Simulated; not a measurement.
# B3C: what a guessed cell relaxes into

Where does this trial cell of B3C go when cell and atoms are let free?

Program: an electronic-structure code. Level of theory: DFT PBE, scalar-relativistic, plane waves, PAW. These are calculated values, not measurements.

1 further run of the same task is left out (it didn't finish).

### Step 1. Starting point

Symmetry: Pm-3m, No. 221, cubic system. Conventional cell: a = 3.386 Å, b = 3.386 Å, c = 3.386 Å, α = 90.00°, β = 90.00°, γ = 90.00°. B (site symmetry 4/mmm) is surrounded by 8 B at 2.39 Å and 4 C at 2.39 Å. C (site symmetry m-3m) is surrounded by 12 B at 2.39 Å.

Structure file:

```cif
data_structure
_symmetry_space_group_name_H-M 'P 1'
_symmetry_Int_Tables_number 1
_cell_length_a 3.3861
_cell_length_b 3.3861
_cell_length_c 3.3861
_cell_angle_alpha 90.000
_cell_angle_beta 90.000
_cell_angle_gamma 90.000
_cell_volume 38.82
loop_
_atom_site_label
_atom_site_type_symbol
_atom_site_fract_x
_atom_site_fract_y
_atom_site_fract_z
_atom_site_occupancy
B1 B 0.50000 0.00000 0.00000 1
B2 B 0.00000 0.50000 0.00000 1
B3 B 0.00000 0.00000 0.50000 1
C1 C 0.50000 0.50000 0.50000 1
```

A structure generator made this guess: random cell by space group and Wyckoff sites (Pm-3m, No. 221). Its size is a rough estimate.

### Step 2. A first look at the guess

File input.yaml:

```yaml
crystal:
  lattice:
    - [3.38611933, 0.0, 0.0]
    - [0.0, 3.38611933, 0.0]
    - [0.0, 0.0, 3.38611933]
  atoms:
    - { symbol: B, position: [0.5, 0.0, 0.0] }
    - { symbol: B, position: [0.0, 0.5, 0.0] }
    - { symbol: B, position: [0.0, 0.0, 0.5] }
    - { symbol: C, position: [0.5, 0.5, 0.5] }
basis:
  ecutwfc: 420
kpoints:
  mp_grid: { grid: [6, 6, 6] }
hamiltonian:
  xc: pbe
scf:
  occupations: { method: gaussian, width: 0.1 }
  lower_state_search: "off"
output:
  forces: true
  stress: true
  eigenvalues: true
```

Run with:

```bash
dft run input.yaml --threads 1 --pin off --max-ram 2560MiB --backend cpu --events-out ev --progress --plain --runs-dir out
```

Log, shortened:

```text
Warning: RAYON_NUM_THREADS=1 ignored (pool sized by the plan → 1); use --threads N
[...]
Pseudopotentials: kind: paw
Pseudopotential: B, paw, valence charge 3, recommended cutoff 420 eV (normal), B.paw
Pseudopotential: C, paw, valence charge 4, recommended cutoff 420 eV (normal), C.paw
Functional definition: PBE
[...]
Crystal: 4 atoms, lattice volume = 38.825 Å³
Basis set: ecut = 420 eV, 751 PW (Γ), exchange–correlation on 48×48×48 points (8 copies of the dense FFT grid, shifted against one another)
Bands: 11, of which v1, the nominal top of the filled ones, is band 7 counted from 1 (6 counted from 0)
Symmetry: 48 space group operations
Space group: Pm-3m (ITA 221), of the structure as read, at distance tolerance 3.4e-5 Å
k-points: 20 of 216
[...]
SCF iter   1: F=—  HF=-707.193033 eV  |F-HF|=—  |Δ(HF+E_count)|=         —  Δρ=6.18e-3  dr2=2.35e-2  ethr=1.77e-3  ⟨swp⟩=4.7  Hψ=1143  notcnv=0
[...]
SCF iter   6: F=-707.188814 eV  HF=-707.188814 eV  |F-HF|=9.90e-10  |Δ(HF+E_count)|=  8.95e-10  Δρ=1.89e-6  dr2=1.64e-9  ethr=7.69e-10  ⟨swp⟩=3.8  Hψ=660  notcnv=0
[...]
SCF converged after 6 iterations
Free energy (F): -707.188814 eV
[...]
E sigma→0 (E₀):  -707.181043 eV
Entropy (-TS):   -0.015542 eV (-3.885 meV/atom)
Fermi energy:    7.342798 eV
[...]
--- Forces (eV/Å), atoms counted from 1 ---
  atom   1  B     -0.00000000    -0.00000000     0.00000000
  atom   2  B      0.00000000     0.00000000    -0.00000000
  atom   3  B      0.00000000     0.00000000     0.00000000
  atom   4  C      0.00000000    -0.00000000     0.00000000
[...]
--- Stress (GPa, compression-positive) ---
      -39.496340      -0.000000       0.000000
        0.000000     -39.496340      -0.000000
        0.000000      -0.000000     -39.496340
  P = ⅓ Tr σ = -39.4963 GPa (-394.963 kbar)
--- Band table (eV; the first three rows and the last of 20) ---
  k-point 0: bands = ["-7.2294", "2.1933", "2.7010", "2.7010", "2.7010", "6.1718", "6.1718", "9.9247", "9.9247", "9.9247", "11.6814"]
[...]
```

It took 0.57 s on 1 thread of Arm Neoverse V2, shared host; peak memory 0.26 GiB.

The probe gives pressure -39.5 GPa, largest force 0.00 eV/Å, gap on this mesh none (metal). A guess like this is first relaxed loosely on the coarse mesh.

### Step 3. Spin check on a coarse mesh

Edit input.yaml of step 2 so:

```diff
@@ -9,3 +9,3 @@
     - { symbol: B, position: [0.0, 0.0, 0.5] }
-    - { symbol: C, position: [0.5, 0.5, 0.5] }
+    - { symbol: C, position: [0.5, 0.5, 0.5], spin: 1.0 }
 basis:
@@ -23 +23,4 @@
   eigenvalues: true
+  populations: true
+magnetization:
+  spin_polarized: true
```

Run with:

```bash
dft run input.yaml --threads 1 --pin off --max-ram 2560MiB --backend cpu --events-out ev --progress --plain --runs-dir out
```

Log, shortened:

```text
[...]
SCF converged after 18 iterations
Magnetization: 0.0000 μB (6.5000 up, 6.5000 down)
Absolute magnetization: 0.0000 μB (∫|ρ↑−ρ↓|, with the PAW one-centre terms)
Spin contamination: 0.0000 ħ² per cell (⟨S²⟩ above its minimum at these occupations)
Per-site moments (μB) at R_I (Å): [(-4.68307006550038e-8, 0.9876685253118127), (-4.683070054853151e-8, 0.9876685253118127), (-4.6830700623822515e-8, 0.9876685253118127), (3.5393597336326507e-7, 0.9876685253118127)]
Free energy (F): -707.188814 eV
[...]
E sigma→0 (E₀):  -707.181043 eV
Entropy (-TS):   -0.015542 eV (-3.886 meV/atom)
Fermi energy:    7.342797 eV
[...]
--- Forces (eV/Å), atoms counted from 1 ---
  atom   1  B     -0.00000000    -0.00000000     0.00000000
  atom   2  B      0.00000000     0.00000000     0.00000000
  atom   3  B      0.00000000    -0.00000000    -0.00000000
  atom   4  C      0.00000000     0.00000000     0.00000000
[...]
--- Stress (GPa, compression-positive) ---
      -39.496327       0.000000       0.000000
        0.000000     -39.496327      -0.000000
        0.000000       0.000000     -39.496327
  P = ⅓ Tr σ = -39.4963 GPa (-394.963 kbar)
--- Band table (eV; the first three rows and the last of 40) ---
  k-point 0 ↑: bands = ["-7.2294", "2.1933", "2.7010", "2.7010", "2.7010", "6.1718", "6.1718", "9.9247", "9.9247", "9.9247", "11.6814"]
[...]
--- Löwdin populations: 4 sites ---
  site symbol       q [e]    m [muB]
     0      B      2.9381    -0.0000
     1      B      2.9381    -0.0000
     2      B      2.9381    -0.0000
     3      C      4.1224     0.0000
  spilling = 0.004880 (of n_electrons = 13.000000)
```

Run time: 2.2 s. Hardware: 1 thread of Arm Neoverse V2, shared host; peak memory 0.26 GiB.

By site:

| atom | Löwdin electrons |
| --- | --- |
| B1 | 2.94 |
| B2 | 2.94 |
| B3 | 2.94 |
| C4 | 4.12 |

The same cell is solved with trial moments on C. The largest site moment that stays is 0.00 μB and the cell's total 0.00 μB. The workflow keeps spin only above 0.25 μB on a site, so the next run goes without spin.

### Step 4. Coarse relaxation

Edit input.yaml of step 3 so:

```diff
@@ -9,3 +9,3 @@
     - { symbol: B, position: [0.0, 0.0, 0.5] }
-    - { symbol: C, position: [0.5, 0.5, 0.5], spin: 1.0 }
+    - { symbol: C, position: [0.5, 0.5, 0.5] }
 basis:
@@ -23,4 +23,6 @@
   eigenvalues: true
-  populations: true
-magnetization:
-  spin_polarized: true
+relax:
+  adjacent_minimum: "off"
+  f_tol: 0.04
+  max_steps: 70
+  cell: { stress_tol: 0.4 }
```

Run with:

```bash
dft run input.yaml --threads 1 --pin off --max-ram 2560MiB --backend cpu --events-out ev --progress --plain --runs-dir out
```

Log:

```text
Warning: RAYON_NUM_THREADS=1 ignored (pool sized by the plan → 1); use --threads N
Engine: dft, aarch64-unknown-linux-gnu
[... 4 set-up lines as earlier in the session ...]
  parameter kappa = 0.804
  parameter beta = 0.06672455060314922
  exchange = pbe_x(kappa = kappa, mu = beta*pi^2/3)
  correlation = pbe_c(beta = beta)
Crystal: 4 atoms, lattice volume = 38.825 Å³
Basis set: ecut = 420 eV, 751 PW (Γ), exchange–correlation on 48×48×48 points (8 copies of the dense FFT grid, shifted against one another)
Bands: 11, of which v1, the nominal top of the filled ones, is band 7 counted from 1 (6 counted from 0)
[... 2 set-up lines as earlier in the session ...]
k-points: 20 of 216
Non-local potential: B, projectors of the file, l = 0: 2, l = 1: 2, l = 2: 1
Non-local potential: C, projectors of the file, l = 0: 2, l = 1: 2, l = 2: 1
PAW form: soft (Blöchl's): semilocal exchange-correlation on the pseudo side does not see the compensation charge
PAW one-centre angular grid: B, 110 points (default); XC on 64 Gauss nodes
PAW one-centre angular grid: C, 110 points (default); XC on 64 Gauss nodes
Initial density: superposition of atomic densities (neutral atoms: chi_scale 0, normalization atom), corrected by the library's trained network
Initial wavefunctions: pseudopotential atomic-orbital guess
Functional: x = pbe(κ = 0.804, μ = 0.2195149727645171), c = pbe(β = 0.06672455060314922)
SCF iter   1: F=—  HF=-707.193033 eV  |F-HF|=—  |Δ(HF+E_count)|=         —  Δρ=6.18e-3  dr2=2.35e-2  ethr=1.77e-3  ⟨swp⟩=4.7  Hψ=1143  notcnv=0
preconditioner: auto → none  [metal: Δε(μ)=0.040 eV  Ē_g=8.258 eV  σ=0.100 eV  W_gap=0.22  n_scr=6 (ndim 8)  ℏωp=21.5 eV  f_vac=0.000  D(μ)=2.98/eV (n_scr^D=32)  sad-step TF]
SCF iter   2: F=—  HF=-707.190846 eV  |F-HF|=—  |Δ(HF+E_count)|=   2.19e-3  Δρ=4.42e-3  dr2=1.27e-2  ethr=1.81e-4  ⟨swp⟩=1.0  Hψ=380  notcnv=0
SCF iter   3: F=—  HF=-707.188753 eV  |F-HF|=—  |Δ(HF+E_count)|=   2.09e-3  Δρ=3.92e-4  dr2=2.57e-5  ethr=9.78e-5  ⟨swp⟩=1.8  Hψ=255  notcnv=0
SCF iter   4: F=—  HF=-707.188814 eV  |F-HF|=—  |Δ(HF+E_count)|=   6.09e-5  Δρ=8.67e-5  dr2=3.02e-6  ethr=1.98e-7  ⟨swp⟩=2.2  Hψ=348  notcnv=0
SCF iter   5: F=—  HF=-707.188814 eV  |F-HF|=—  |Δ(HF+E_count)|=   6.58e-7  Δρ=1.44e-5  dr2=1.04e-7  ethr=2.32e-8  ⟨swp⟩=1.7  Hψ=257  notcnv=0
SCF iter   6: F=-707.188814 eV  HF=-707.188814 eV  |F-HF|=9.90e-10  |Δ(HF+E_count)|=  8.95e-10  Δρ=1.89e-6  dr2=1.64e-9  ethr=7.69e-10  ⟨swp⟩=3.8  Hψ=660  notcnv=0
SCF 1 converged in 6 iterations: F = -707.188814 eV  dr2 = 1.64e-9
relax step   1: F+E_penalty+E_count = -707.18881434 eV  Δ(F+E_penalty+E_count) = +0.000e0 eV  max|allowed force component| = 5.933e-30 eV/Å  Δτ_max = 0.0000 Å  P = -39.496 GPa  Ω = 38.825 Å³  (6 SCF iters, dr2 threshold 1.00e-7 eV, accepted)
Crystal: 4 atoms, lattice volume = 33.419 Å³
Basis set: ecut = 420 eV, 619 PW (Γ), exchange–correlation on 48×48×48 points (8 copies of the dense FFT grid, shifted against one another)
Initial density: handed on by an earlier stage of this run
Initial wavefunctions: those handed on with the density
iter 1 solved again at ethr=8.58e-5 eV; its pass at ethr=3.10e-3 eV (dr2=1.11e-2 eV) is discarded
SCF iter   1: F=—  HF=-708.492675 eV  |F-HF|=—  |Δ(HF+E_count)|=         —  Δρ=5.67e-3  dr2=1.12e-2  ethr=8.58e-5  ⟨swp⟩=1.0  Hψ=1728  notcnv=0
preconditioner: auto → none  [metal: Δε(μ)=0.052 eV  Ē_g=9.264 eV  σ=0.100 eV  W_gap=0.27  n_scr=6 (ndim 8)  ℏωp=23.2 eV  f_vac=0.000  D(μ)=1.46/eV (n_scr^D=18)]
SCF iter   2: F=—  HF=-708.488903 eV  |F-HF|=—  |Δ(HF+E_count)|=   3.77e-3  Δρ=2.27e-3  dr2=1.38e-3  ethr=8.58e-5  ⟨swp⟩=2.0  Hψ=331  notcnv=0
SCF iter   3: F=—  HF=-708.488493 eV  |F-HF|=—  |Δ(HF+E_count)|=   4.10e-4  Δρ=2.95e-4  dr2=1.99e-5  ethr=1.06e-5  ⟨swp⟩=2.2  Hψ=361  notcnv=0
SCF iter   4: F=—  HF=-708.488508 eV  |F-HF|=—  |Δ(HF+E_count)|=   1.49e-5  Δρ=1.77e-5  dr2=4.52e-8  ethr=1.53e-7  ⟨swp⟩=1.8  Hψ=284  notcnv=0
iter 5 did not close the SCF: its close was put off for the readings that it lacked (scf_convergence_deferred on its scf_iter line)
SCF iter   5: F=-708.488508 eV  HF=-708.488508 eV  |F-HF|=1.99e-10  |Δ(HF+E_count)|=   2.63e-8  Δρ=1.23e-6  dr2=1.21e-10  ethr=3.48e-10  ⟨swp⟩=2.5  Hψ=361  notcnv=0
SCF iter   6: F=-708.488508 eV  HF=-708.488508 eV  |F-HF|=2.50e-12  |Δ(HF+E_count)|=  1.54e-10  Δρ=1.63e-7  dr2=3.66e-12  ethr=1.00e-12  ⟨swp⟩=1.0  Hψ=654  notcnv=0
SCF 2 converged in 6 iterations: F = -708.488508 eV  dr2 = 3.66e-12
relax step   2: F+E_penalty+E_count = -708.48850768 eV  Δ(F+E_penalty+E_count) = -1.300e0 eV  max|allowed force component| = 7.889e-31 eV/Å  Δτ_max = 0.0000 Å  P = -35.798 GPa  Ω = 33.419 Å³  energy of the carried Pulay correction = +7.943e-3 eV  (6 SCF iters, dr2 threshold 4.00e-7 eV, accepted)
Crystal: 4 atoms, lattice volume = 28.540 Å³
Basis set: ecut = 420 eV, 587 PW (Γ), exchange–correlation on 48×48×48 points (8 copies of the dense FFT grid, shifted against one another)
iter 1 solved again at ethr=1.55e-4 eV; its pass at ethr=3.10e-3 eV (dr2=2.01e-2 eV) is discarded
SCF iter   1: F=—  HF=-709.423230 eV  |F-HF|=—  |Δ(HF+E_count)|=         —  Δρ=7.80e-3  dr2=2.00e-2  ethr=1.55e-4  ⟨swp⟩=1.0  Hψ=1741  notcnv=0
preconditioner: auto → none  [insulator: Δε(μ)=0.278 eV  Ē_g=10.511 eV  σ=0.100 eV  W_gap=0.84  n_scr=6 (ndim 8)  ℏωp=25.1 eV  f_vac=0.000  D(μ)=0.88/eV (n_scr^D=6)  ε∞_Penn≈6.7]
SCF iter   2: F=—  HF=-709.417480 eV  |F-HF|=—  |Δ(HF+E_count)|=   5.75e-3  Δρ=3.22e-3  dr2=2.52e-3  ethr=1.54e-4  ⟨swp⟩=1.6  Hψ=256  notcnv=0
SCF iter   3: F=—  HF=-709.416850 eV  |F-HF|=—  |Δ(HF+E_count)|=   6.30e-4  Δρ=3.93e-4  dr2=2.16e-5  ethr=1.94e-5  ⟨swp⟩=2.2  Hψ=320  notcnv=0
SCF iter   4: F=—  HF=-709.416865 eV  |F-HF|=—  |Δ(HF+E_count)|=   1.51e-5  Δρ=2.23e-5  dr2=9.23e-8  ethr=1.66e-7  ⟨swp⟩=1.5  Hψ=266  notcnv=0
iter 5 did not close the SCF: its close was put off for the readings that it lacked (scf_convergence_deferred on its scf_iter line)
SCF iter   5: F=-709.416865 eV  HF=-709.416865 eV  |F-HF|=9.77e-11  |Δ(HF+E_count)|=   1.83e-8  Δρ=1.85e-6  dr2=5.30e-10  ethr=7.10e-10  ⟨swp⟩=2.5  Hψ=342  notcnv=0
SCF iter   6: F=-709.416865 eV  HF=-709.416865 eV  |F-HF|=1.93e-12  |Δ(HF+E_count)|=  3.12e-11  Δρ=1.87e-7  dr2=7.94e-12  ethr=4.08e-12  ⟨swp⟩=1.0  Hψ=645  notcnv=0
SCF 3 converged in 6 iterations: F = -709.416865 eV  dr2 = 7.94e-12
relax step   3: F+E_penalty+E_count = -709.41686509 eV  Δ(F+E_penalty+E_count) = -9.284e-1 eV  max|allowed force component| = 1.307e-30 eV/Å  Δτ_max = 0.0000 Å  P = -22.596 GPa  Ω = 28.540 Å³  energy of the carried Pulay correction = +1.621e-2 eV  (6 SCF iters, dr2 threshold 4.00e-7 eV, accepted)
[... 12 lines left out ...]
relax step   4: F+E_penalty+E_count = -709.70145103 eV  Δ(F+E_penalty+E_count) = -2.846e-1 eV  max|allowed force component| = 8.793e-31 eV/Å  Δτ_max = 0.0000 Å  P = +3.676 GPa  Ω = 24.160 Å³  energy of the carried Pulay correction = +2.473e-2 eV  (6 SCF iters, dr2 threshold 4.00e-7 eV, accepted)
[... 12 lines left out ...]
relax step   5: F+E_penalty+E_count = -709.70496582 eV  Δ(F+E_penalty+E_count) = -3.515e-3 eV  max|allowed force component| = 5.629e-31 eV/Å  Δτ_max = 0.0000 Å  P = -0.488 GPa  Ω = 24.641 Å³  energy of the carried Pulay correction = +2.373e-2 eV  (6 SCF iters, dr2 threshold 4.00e-7 eV, accepted)
[... 13 lines left out ...]
relax step   6: F+E_penalty+E_count = -709.70518493 eV  Δ(F+E_penalty+E_count) = -2.191e-4 eV  max|allowed force component| = 1.742e-30 eV/Å  Δτ_max = 0.0000 Å  P = -0.048 GPa  Ω = 24.582 Å³  energy of the carried Pulay correction = +2.385e-2 eV  (6 SCF iters, dr2 threshold 4.00e-7 eV, accepted)
[... 13 lines left out ...]
relax step   7: F+E_penalty+E_count = -709.69900065 eV  Δ(F+E_penalty+E_count) = +6.184e-3 eV  max|allowed force component| = 1.874e-30 eV/Å  Δτ_max = 0.0000 Å  P = -0.430 GPa  Ω = 24.582 Å³  stress off target by 4.30e-1 GPa  SCF on the basis re-selected at this cell (its energy is not comparable with the rows above)  (6 SCF iters)
[... 14 lines left out ...]
relax step   8: F+E_penalty+E_count = -709.69919346 eV  Δ(F+E_penalty+E_count) = -1.928e-4 eV  max|allowed force component| = 4.207e-30 eV/Å  Δτ_max = 0.0000 Å  P = -0.006 GPa  Ω = 24.529 Å³  energy of the carried Pulay correction = +1.196e-4 eV  (6 SCF iters, dr2 threshold 4.00e-7 eV, accepted)
iter 1 solved again at ethr=5.23e-9 eV; its pass at ethr=3.10e-3 eV (dr2=6.79e-7 eV) is discarded
SCF iter   1: F=—  HF=-709.699025 eV  |F-HF|=—  |Δ(HF+E_count)|=         —  Δρ=1.11e-5  dr2=3.97e-9  ethr=5.23e-9  ⟨swp⟩=3.0  Hψ=1897  notcnv=0
preconditioner: auto → none  [insulator: Δε(μ)=0.148 eV  Ē_g=11.882 eV  σ=0.100 eV  W_gap=0.59  n_scr=6 (ndim 8)  ℏωp=27.0 eV  f_vac=0.000  D(μ)=1.23/eV (n_scr^D=6)  ε∞_Penn≈6.2]
iter 2 did not close the SCF: its close was put off for the readings that it lacked (scf_convergence_deferred on its scf_iter line)
SCF iter   2: F=-709.699046 eV  HF=-709.699046 eV  |F-HF|=3.59e-9  |Δ(HF+E_count)|=   2.10e-5  Δρ=5.69e-6  dr2=9.15e-10  ethr=3.05e-11  ⟨swp⟩=2.0  Hψ=355  notcnv=0
iter 3 did not close the SCF: its close was put off for the readings that it lacked (scf_convergence_deferred on its scf_iter line)
SCF iter   3: F=-709.699046 eV  HF=-709.699046 eV  |F-HF|=1.60e-11  |Δ(HF+E_count)|=   3.71e-9  Δρ=4.28e-7  dr2=1.08e-11  ethr=7.04e-12  ⟨swp⟩=2.1  Hψ=340  notcnv=0
iter 4 did not close the SCF: its close was put off for the readings that it lacked (scf_convergence_deferred on its scf_iter line)
SCF iter   4: F=-709.699046 eV  HF=-709.699046 eV  |F-HF|=9.09e-13  |Δ(HF+E_count)|=  2.67e-11  Δρ=9.90e-8  dr2=4.05e-13  ethr=1.00e-12  ⟨swp⟩=1.0  Hψ=220  notcnv=0
iter 5 did not close the SCF: its close was put off for the readings that it lacked (scf_convergence_deferred on its scf_iter line)
SCF iter   5: F=-709.699046 eV  HF=-709.699046 eV  |F-HF|=0.00e0  |Δ(HF+E_count)|=  1.14e-12  Δρ=1.99e-8  dr2=2.23e-14  ethr=1.00e-12  ⟨swp⟩=1.0  Hψ=220  notcnv=0
SCF iter   6: F=-709.699046 eV  HF=-709.699046 eV  |F-HF|=0.00e0  |Δ(HF+E_count)|=  2.27e-13  Δρ=2.14e-9  dr2=3.96e-16  ethr=1.00e-12  ⟨swp⟩=1.0  Hψ=520  notcnv=0
SCF 9 converged in 6 iterations: F = -709.699046 eV  dr2 = 3.96e-16
relax step   9: F+E_penalty+E_count = -709.69904589 eV  Δ(F+E_penalty+E_count) = +1.476e-4 eV  max|allowed force component| = 1.906e-30 eV/Å  Δτ_max = 0.0000 Å  P = -0.015 GPa  Ω = 24.529 Å³  stress off target by 1.51e-2 GPa  SCF on the basis re-selected at this cell (its energy is not comparable with the rows above)  (6 SCF iters)
basis re-selected at this cell: Δ(F+E_penalty+E_count) = +1.476e-4 eV, ΔP = -0.009 GPa vs the last step (what re-selecting the basis moved, of the pressure what is left beyond the Pulay correction that the steps carried, after the strain that the cell walked since its last selection, with what the two solves' SCF thresholds leave and, on support functions, any second-order correction that the steps lacked; it is no measure of the basis error at this ecutwfc). This SCF's stress stands 1.51e-2 GPa from its target on what of the cell is left free (relax.cell.stress_tol is 4.00e-1 GPa) and its largest allowed force component is 1.91e-30 eV/Å (relax.f_tol is 4.00e-2 eV/Å): within both
SCF converged after 6 iterations
Free energy (F): -709.699046 eV
Harris-Foulkes:  -709.699046 eV  (|F-HF|=0.00e0)
Internal energy: -709.692904 eV  (E = F + TS)
E sigma→0 (E₀):  -709.695975 eV
Entropy (-TS):   -0.006142 eV (-1.535 meV/atom)
Fermi energy:    13.919571 eV
--- Per-component energies (eV) ---
  E_band       = 75.416743
  E_kinetic    = 225.200793
  E_local      = -46.953489  (includes V_loc(G=0)·N_el)
  E_nonlocal   = 62.908295
  E_hartree    = 9.867329
  E_xc         = -143.677372
  E_vxc        = -173.267881  (∫ρ·V_xc dr)
  E_paw        = -332.840884  (= ΣΔE_a)
  E_vpaw       = -12.205630  (= ΣTr[D̂ρ^β])
  E_aug_tail   = -0.000002  (compensation charges beyond the density's cutoff)
  E_ewald      = -484.197574
  E_smearing   = -0.006142  (= −TS)
  E_closure    = 0.000000  (closes the sum)
  Σ components = -709.699046   (vs F -709.699046, Δ=0.00e0)
--- Forces (eV/Å), atoms counted from 1 ---
  atom   1  B     -0.00000000     0.00000000     0.00000000
  atom   2  B     -0.00000000    -0.00000000     0.00000000
  atom   3  B     -0.00000000    -0.00000000     0.00000000
  atom   4  C      0.00000000    -0.00000000    -0.00000000
  max |Σ_I F_I| component: 3.42e-30 eV/Å
--- Stress (GPa, compression-positive) ---
       -0.015079       0.000000      -0.000000
        0.000000      -0.015079      -0.000000
       -0.000000      -0.000000      -0.015079
  P = ⅓ Tr σ = -0.0151 GPa (-0.151 kbar)
--- Band table (eV; the first three rows and the last of 20) ---
  k-point 0: bands = ["-5.8269", "6.3440", "6.3440", "6.3440", "9.5951", "13.6500", "13.6500", "17.5472", "17.5472", "17.5472", "19.8262"]
  k-point 1: bands = ["-5.4359", "3.9326", "6.7886", "6.7886", "10.6510", "13.7752", "15.9025", "16.3868", "16.3868", "16.7152", "19.3277"]
  k-point 2: bands = ["-4.2892", "0.6966", "8.0913", "8.0913", "11.7628", "13.4019", "13.4019", "14.0771", "14.9704", "18.3799", "20.1982"]
  k-point 19: bands = ["3.0827", "3.6546", "3.6546", "3.6546", "4.3397", "8.3660", "8.3660", "8.3660", "22.5715", "22.5715", "22.5715"]
--- Relaxed structure (7 steps of the walk, 7 accepted, 2 SCFs on fresh bases) ---
  F+E_penalty+E_count = -709.69904589 eV   max|allowed force component| = 1.906e-30 eV/Å   (the final SCF, on the basis selected at the relaxed cell)
  cell:  # Å, volume = 24.5291 Å³
    - [2.9055416039246436, 5.697542752145572e-34, -5.135813185032629e-34]
    - [3.137660867730871e-33, 2.9055416039246436, 5.135813185032629e-34]
    - [-5.135813185032629e-34, 5.135813185032629e-34, 2.9055416039246436]
  atoms:
    - { symbol: B, position: [0.49999999999999994, 8.146474300224258e-37, 2.518001147338844e-36] }
    - { symbol: B, position: [-1.4515536025825636e-35, 0.49999999999999994, 1.3330594309440353e-36] }
    - { symbol: B, position: [-1.273812345123408e-35, 1.7033537173163005e-36, 0.49999999999999994] }
    - { symbol: C, position: [0.49999999999999994, 0.49999999999999994, 0.49999999999999994] }
```

Wall time 5.1 s (1 thread of Arm Neoverse V2, shared host); peak memory 0.27 GiB.

The steps of the relaxation:

```
step  E - E(step 1) (eV/cell)  largest force component (eV/Å)  pressure (GPa)  volume (Å³)
   1                   0.0000                          0.0000          -39.50        38.82
   2                  -1.2997                          0.0000          -35.80        33.42
   3                  -2.2281                          0.0000          -22.60        28.54
   4                  -2.5126                          0.0000            3.68        24.16
   5                  -2.5162                          0.0000           -0.49        24.64
   6                  -2.5164                          0.0000           -0.05        24.58
   7                  -2.5102                          0.0000           -0.43        24.58
   8                  -2.5104                          0.0000           -0.01        24.53
   9                  -2.5102                          0.0000           -0.02        24.53
```

Step 1 is the start. Steps 7, 9 each repeat the geometry before them on a plane-wave basis chosen anew, so the energy can jump there without any move.

|  | before | after | change |
| --- | --- | --- | --- |
| a (Å) | 3.386 | 2.906 | -14.2 % |
| b (Å) | 3.386 | 2.906 | -14.2 % |
| c (Å) | 3.386 | 2.906 | -14.2 % |
| volume (Å³/atom) | 9.71 | 6.13 | -36.8 % |
| shortest distance (Å) | 2.394 | 2.055 | -14.2 % |
| space group (0.01 Å) | Pm-3m | Pm-3m | same |

Forces and stress were held to the start's 48 operations: a distortion of lower symmetry was not tested.

[end of part 1 of 2]
